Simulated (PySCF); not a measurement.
**FSY: the SCF solver's settings**

Aim: find out which solver settings change the answer for FSY.

Program: PySCF 2.14.0. Level of theory: each script names its method and basis. These are calculated values, not measurements.

1 further run of the same task is left out (it didn't finish).

### Step 1. Where the work starts

FSY: 3 atoms, charge 0, spin multiplicity 1.

Bond lengths: Y1–S2 2.302 Å, Y1–F3 1.989 Å. Angles: S2–Y1–F3 116.3°.

### Step 2. The base run

input.py

```python
from pyscf import gto, scf

mol = gto.M(
    atom='Y -0.342 0.2112 0.2507; S 0.5563 -0.3435 -1.795; F 0.6621 -0.4089 1.8514',
    basis='sbkjc',
    ecp={'Y': 'sbkjc', 'S': 'sbkjc', 'F': 'sbkjc'},
    charge=0,
    spin=0,
    verbose=3,
)
mf = scf.RHF(mol)
mf.level_shift = 0.3
mf.kernel()
mf.mulliken_pop()
mf.dip_moment()
print('orbital energies (hartree):', mf.mo_energy[..., max(0, mol.nelec[1]-3):mol.nelec[0]+3].round(4))
```

Launch:

```sh
$ OMP_NUM_THREADS=1 python input.py
```

The log of this run is left out.

It gives: E(SCF) = -71.698977 Eh, μ = 10.09 D.

### Step 3. Convergence threshold 1e-13 hartree

Run 1 changes convergence threshold: default → 1e-13 hartree.

Edit input.py of step 2 so:

```diff
@@ -11,2 +11,3 @@
 mf = scf.RHF(mol)
+mf.conv_tol = 1e-13
 mf.level_shift = 0.3
```

Launch:

```sh
$ OMP_NUM_THREADS=1 python input.py
```

What it wrote:

```text
converged SCF energy = -71.6989767395212
 ** Mulliken pop  **
pop of  0 Y 4s            1.00568
pop of  0 Y 5s            0.31117
pop of  0 Y 6s           -0.02314
pop of  0 Y 7s            1.00385
pop of  0 Y 4px           1.16861
pop of  0 Y 4py           1.16695
pop of  0 Y 4pz           1.18849
pop of  0 Y 5px           0.08290
pop of  0 Y 5py           0.09576
pop of  0 Y 5pz           0.15085
pop of  0 Y 6px           0.00568
pop of  0 Y 6py           0.00464
pop of  0 Y 6pz           0.01657
pop of  0 Y 7px           0.83607
pop of  0 Y 7py           0.83519
pop of  0 Y 7pz           0.83223
pop of  0 Y 4dxy          0.04564
pop of  0 Y 4dyz          0.14809
pop of  0 Y 4dz^2         0.14934
pop of  0 Y 4dxz          0.20260
pop of  0 Y 4dx2-y2       0.04007
pop of  0 Y 5dxy          0.04721
pop of  0 Y 5dyz          0.19679
pop of  0 Y 5dz^2         0.17560
pop of  0 Y 5dxz          0.19094
pop of  0 Y 5dx2-y2       0.05393
pop of  0 Y 6dxy          0.00266
pop of  0 Y 6dyz          0.02319
pop of  0 Y 6dz^2         0.02688
pop of  0 Y 6dxz          0.02102
pop of  0 Y 6dx2-y2       0.00321
pop of  1 S 3s            1.55166
pop of  1 S 4s            0.22796
pop of  1 S 3px           1.12150
pop of  1 S 3py           1.08221
pop of  1 S 3pz           1.14966
pop of  1 S 4px           0.45976
pop of  1 S 4py           0.47273
pop of  1 S 4pz           0.25234
pop of  2 F 2s            1.48213
pop of  2 F 3s            0.48844
pop of  2 F 2px           1.39184
pop of  2 F 2py           1.38004
pop of  2 F 2pz           1.38914
pop of  2 F 3px           0.51647
pop of  2 F 3py           0.53292
pop of  2 F 3pz           0.49254
 ** Mulliken atomic charges  **
charge of    0Y =      0.99134
charge of    1S =     -0.31782
charge of    2F =     -0.67352
Dipole moment(X, Y, Z, Debye): -7.62948,  4.71142,  4.61652
orbital energies (hartree): [-0.332  -0.3135 -0.3103 -0.0449  0.0058  0.0225]
```

Run time: 1.6 s. Hardware: 1 thread of Arm Neoverse N1, shared host; peak memory 0.14 GiB.

Result: E(SCF) = -71.698977 Eh (no change), μ = 10.09 D.

### Step 4. Damping 0.95

Run 2 changes damping: none → 0.95.

Edit input.py of step 2 so:

```diff
@@ -12,2 +12,4 @@
 mf.level_shift = 0.3
+mf.damp = 0.95
+mf.diis_start_cycle = 8
 mf.kernel()
```

Launch:

```sh
$ OMP_NUM_THREADS=1 python input.py
```

What it wrote:

```text
converged SCF energy = -71.6989767394026
 ** Mulliken pop  **
pop of  0 Y 4s            1.00568
pop of  0 Y 5s            0.31118
pop of  0 Y 6s           -0.02313
pop of  0 Y 7s            1.00385
pop of  0 Y 4px           1.16861
pop of  0 Y 4py           1.16695
pop of  0 Y 4pz           1.18849
pop of  0 Y 5px           0.08290
pop of  0 Y 5py           0.09576
pop of  0 Y 5pz           0.15085
pop of  0 Y 6px           0.00569
pop of  0 Y 6py           0.00464
pop of  0 Y 6pz           0.01657
pop of  0 Y 7px           0.83607
pop of  0 Y 7py           0.83519
pop of  0 Y 7pz           0.83223
pop of  0 Y 4dxy          0.04564
pop of  0 Y 4dyz          0.14809
pop of  0 Y 4dz^2         0.14934
pop of  0 Y 4dxz          0.20260
pop of  0 Y 4dx2-y2       0.04007
pop of  0 Y 5dxy          0.04721
pop of  0 Y 5dyz          0.19679
pop of  0 Y 5dz^2         0.17559
pop of  0 Y 5dxz          0.19094
pop of  0 Y 5dx2-y2       0.05393
pop of  0 Y 6dxy          0.00266
pop of  0 Y 6dyz          0.02319
pop of  0 Y 6dz^2         0.02688
pop of  0 Y 6dxz          0.02102
pop of  0 Y 6dx2-y2       0.00321
pop of  1 S 3s            1.55166
pop of  1 S 4s            0.22796
pop of  1 S 3px           1.12150
pop of  1 S 3py           1.08222
pop of  1 S 3pz           1.14965
pop of  1 S 4px           0.45976
pop of  1 S 4py           0.47273
pop of  1 S 4pz           0.25234
pop of  2 F 2s            1.48213
pop of  2 F 3s            0.48844
pop of  2 F 2px           1.39184
pop of  2 F 2py           1.38004
pop of  2 F 2pz           1.38914
pop of  2 F 3px           0.51647
pop of  2 F 3py           0.53292
pop of  2 F 3pz           0.49254
 ** Mulliken atomic charges  **
charge of    0Y =      0.99134
charge of    1S =     -0.31783
charge of    2F =     -0.67352
Dipole moment(X, Y, Z, Debye): -7.62943,  4.71140,  4.61654
orbital energies (hartree): [-0.332  -0.3135 -0.3103 -0.0449  0.0058  0.0225]
```

Wall time 1.5 s (1 thread of Arm Neoverse N1, shared host).

Outcome: E(SCF) = -71.698977 Eh (no change), μ = 10.09 D.

The script also starts DIIS later, which adds to the count of cycles.

### Step 5. Level shift 0.1 hartree

Run 3 changes level shift: 0.3 hartree → 0.1 hartree.

Edit input.py of step 2 so:

```diff
@@ -11,3 +11,3 @@
 mf = scf.RHF(mol)
-mf.level_shift = 0.3
+mf.level_shift = 0.1
 mf.kernel()
```

Launch:

```sh
$ OMP_NUM_THREADS=1 python input.py
```

What it wrote:

```text
converged SCF energy = -71.6989767394904
 ** Mulliken pop  **
pop of  0 Y 4s            1.00568
pop of  0 Y 5s            0.31117
pop of  0 Y 6s           -0.02314
pop of  0 Y 7s            1.00385
pop of  0 Y 4px           1.16861
pop of  0 Y 4py           1.16695
pop of  0 Y 4pz           1.18849
pop of  0 Y 5px           0.08290
pop of  0 Y 5py           0.09576
pop of  0 Y 5pz           0.15085
pop of  0 Y 6px           0.00568
pop of  0 Y 6py           0.00464
pop of  0 Y 6pz           0.01657
pop of  0 Y 7px           0.83607
pop of  0 Y 7py           0.83519
pop of  0 Y 7pz           0.83223
pop of  0 Y 4dxy          0.04564
pop of  0 Y 4dyz          0.14809
pop of  0 Y 4dz^2         0.14934
pop of  0 Y 4dxz          0.20259
pop of  0 Y 4dx2-y2       0.04007
pop of  0 Y 5dxy          0.04721
pop of  0 Y 5dyz          0.19679
pop of  0 Y 5dz^2         0.17560
pop of  0 Y 5dxz          0.19094
pop of  0 Y 5dx2-y2       0.05393
pop of  0 Y 6dxy          0.00266
pop of  0 Y 6dyz          0.02319
pop of  0 Y 6dz^2         0.02688
pop of  0 Y 6dxz          0.02102
pop of  0 Y 6dx2-y2       0.00321
pop of  1 S 3s            1.55166
pop of  1 S 4s            0.22796
pop of  1 S 3px           1.12150
pop of  1 S 3py           1.08221
pop of  1 S 3pz           1.14966
pop of  1 S 4px           0.45976
pop of  1 S 4py           0.47273
pop of  1 S 4pz           0.25234
pop of  2 F 2s            1.48213
pop of  2 F 3s            0.48844
pop of  2 F 2px           1.39184
pop of  2 F 2py           1.38004
pop of  2 F 2pz           1.38914
pop of  2 F 3px           0.51647
pop of  2 F 3py           0.53292
pop of  2 F 3pz           0.49254
 ** Mulliken atomic charges  **
charge of    0Y =      0.99134
charge of    1S =     -0.31782
charge of    2F =     -0.67352
Dipole moment(X, Y, Z, Debye): -7.62950,  4.71144,  4.61650
orbital energies (hartree): [-0.332  -0.3135 -0.3103 -0.0449  0.0058  0.0225]
```

Run time: 1.3 s. Hardware: 1 thread of Arm Neoverse N1, shared host.

This run: E(SCF) = -71.698977 Eh (no change), μ = 10.09 D.

### Step 6. Initial guess hcore

Run 4 changes initial guess: minao → hcore.

Edit input.py of step 2 so:

```diff
@@ -11,2 +11,3 @@
 mf = scf.RHF(mol)
+mf.init_guess = 'hcore'
 mf.level_shift = 0.3
```

Launch:

```sh
$ OMP_NUM_THREADS=1 python input.py
```

What it wrote:

```text
converged SCF energy = -71.6989767394297
 ** Mulliken pop  **
pop of  0 Y 4s            1.00568
pop of  0 Y 5s            0.31116
pop of  0 Y 6s           -0.02314
pop of  0 Y 7s            1.00385
pop of  0 Y 4px           1.16861
pop of  0 Y 4py           1.16695
pop of  0 Y 4pz           1.18849
pop of  0 Y 5px           0.08290
pop of  0 Y 5py           0.09576
pop of  0 Y 5pz           0.15085
pop of  0 Y 6px           0.00568
pop of  0 Y 6py           0.00464
pop of  0 Y 6pz           0.01657
pop of  0 Y 7px           0.83607
pop of  0 Y 7py           0.83519
pop of  0 Y 7pz           0.83223
pop of  0 Y 4dxy          0.04564
pop of  0 Y 4dyz          0.14809
pop of  0 Y 4dz^2         0.14934
pop of  0 Y 4dxz          0.20260
pop of  0 Y 4dx2-y2       0.04007
pop of  0 Y 5dxy          0.04721
pop of  0 Y 5dyz          0.19679
pop of  0 Y 5dz^2         0.17560
pop of  0 Y 5dxz          0.19094
pop of  0 Y 5dx2-y2       0.05393
pop of  0 Y 6dxy          0.00266
pop of  0 Y 6dyz          0.02319
pop of  0 Y 6dz^2         0.02688
pop of  0 Y 6dxz          0.02103
pop of  0 Y 6dx2-y2       0.00321
pop of  1 S 3s            1.55166
pop of  1 S 4s            0.22796
pop of  1 S 3px           1.12150
pop of  1 S 3py           1.08221
pop of  1 S 3pz           1.14966
pop of  1 S 4px           0.45976
pop of  1 S 4py           0.47273
pop of  1 S 4pz           0.25234
pop of  2 F 2s            1.48213
pop of  2 F 3s            0.48844
pop of  2 F 2px           1.39184
pop of  2 F 2py           1.38004
pop of  2 F 2pz           1.38914
pop of  2 F 3px           0.51647
pop of  2 F 3py           0.53292
pop of  2 F 3pz           0.49254
 ** Mulliken atomic charges  **
charge of    0Y =      0.99134
charge of    1S =     -0.31782
charge of    2F =     -0.67352
Dipole moment(X, Y, Z, Debye): -7.62952,  4.71145,  4.61653
orbital energies (hartree): [-0.332  -0.3135 -0.3103 -0.0449  0.0058  0.0225]
```

Wall time 1.5 s (1 thread of Arm Neoverse N1, shared host).

Result: E(SCF) = -71.698977 Eh (no change), μ = 10.09 D.

### Step 7. Comparison

| run | E(SCF) (hartree) | from base (eV) | SCF dipole (D) |
| --- | --- | --- | --- |
| base | -71.698977 | 0 | 10.09 |
| convergence threshold 1e-13 hartree | -71.698977 | 0.0000 | 10.09 |
| damping 0.95 | -71.698977 | 0.0000 | 10.09 |
| level shift 0.1 hartree | -71.698977 | 0.0000 | 10.09 |
| initial guess hcore | -71.698977 | 0.0000 | 10.09 |

Wall time on 1 thread of Arm Neoverse N1, shared host, start-up included: base 1.5 s; convergence threshold 1e-13 hartree 1.6 s; damping 0.95 1.5 s; level shift 0.1 hartree 1.3 s; initial guess hcore 1.5 s.

What this shows: With convergence threshold 1e-13 hartree or damping 0.95 or level shift 0.1 hartree or initial guess hcore the SCF ends at the base energy.
